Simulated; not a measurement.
# FeCu2SnSe4: the cost of one run

Method: reference: DFT r2SCAN, plane waves, PAW, scalar-relativistic, no spin polarisation.

## Step 1: The system as given

It takes space group I-42m (No. 121, tetragonal). Conventional cell: a = 5.690 Å, b = 5.690 Å, c = 11.199 Å, α = 90.00°, β = 90.00°, γ = 90.00°. Cu (site symmetry -4) has 4 Se at 2.42 Å as nearest neighbours. Fe (site symmetry -42m) is surrounded by 4 Se at 2.44 Å. Sn (site symmetry -42m) has 4 Se at 2.52 Å as nearest neighbours. Se (site symmetry m) has 2 Cu at 2.42 Å and 1 Fe at 2.44 Å and 1 Sn at 2.52 Å as nearest neighbours.

Structure file:

```
CELL_PARAMETERS angstrom
0.00000 5.68996 0.00000
5.68996 0.00000 0.00000
2.84498 2.84498 -5.59964
ATOMIC_POSITIONS crystal
Cu 0.75000 0.25000 0.50000
Cu 0.25000 0.75000 0.50000
Fe 0.00000 0.00000 0.00000
Sn 0.50000 0.50000 0.00000
Se 0.62593 0.62593 0.25976
Se 0.37407 0.88569 0.74024
Se 0.11431 0.11431 0.25976
Se 0.88569 0.37407 0.74024
```

## Step 2: Baseline

File input.yaml:

```yaml
crystal:
  lattice:
    - [0.0, 5.689957, 0.0]
    - [5.689957, 0.0, 0.0]
    - [2.844979, 2.844979, -5.599641]
  atoms:
    - { symbol: Cu, position: [0.75, 0.25, 0.5] }
    - { symbol: Cu, position: [0.25, 0.75, 0.5] }
    - { symbol: Fe, position: [0.0, 0.0, 0.0] }
    - { symbol: Sn, position: [0.5, 0.5, 0.0] }
    - { symbol: Se, position: [0.62593, 0.62593, 0.25976] }
    - { symbol: Se, position: [0.37407, 0.88569, 0.74024] }
    - { symbol: Se, position: [0.11431, 0.11431, 0.25976] }
    - { symbol: Se, position: [0.88569, 0.37407, 0.74024] }
  symmetry: { tolerance: 0.0003 }
kpoints:
  mp_grid: { grid: [4, 4, 4], shift: [0, 0, 0] }
magnetization:
  spin_polarized: false
scf:
  occupations: { method: fermi_dirac }
hamiltonian:
  pseudopotentials: { kind: paw }
  xc: r2scan
basis:
  ecutwfc: 500
output:
  forces: true
  stress: true
  eigenvalues: true
relax:
  max_steps: 40
  cell: {}
```

Launch:

```
$ dft run input.yaml --threads 1 --pin off --max-ram 2560MiB --backend cpu --events-out ev --progress --plain --runs-dir out
```

What time and memory should one allow on 1 thread of Arm Neoverse V1, shared host?

About 6.5 min, with a peak of 0.96 GiB.
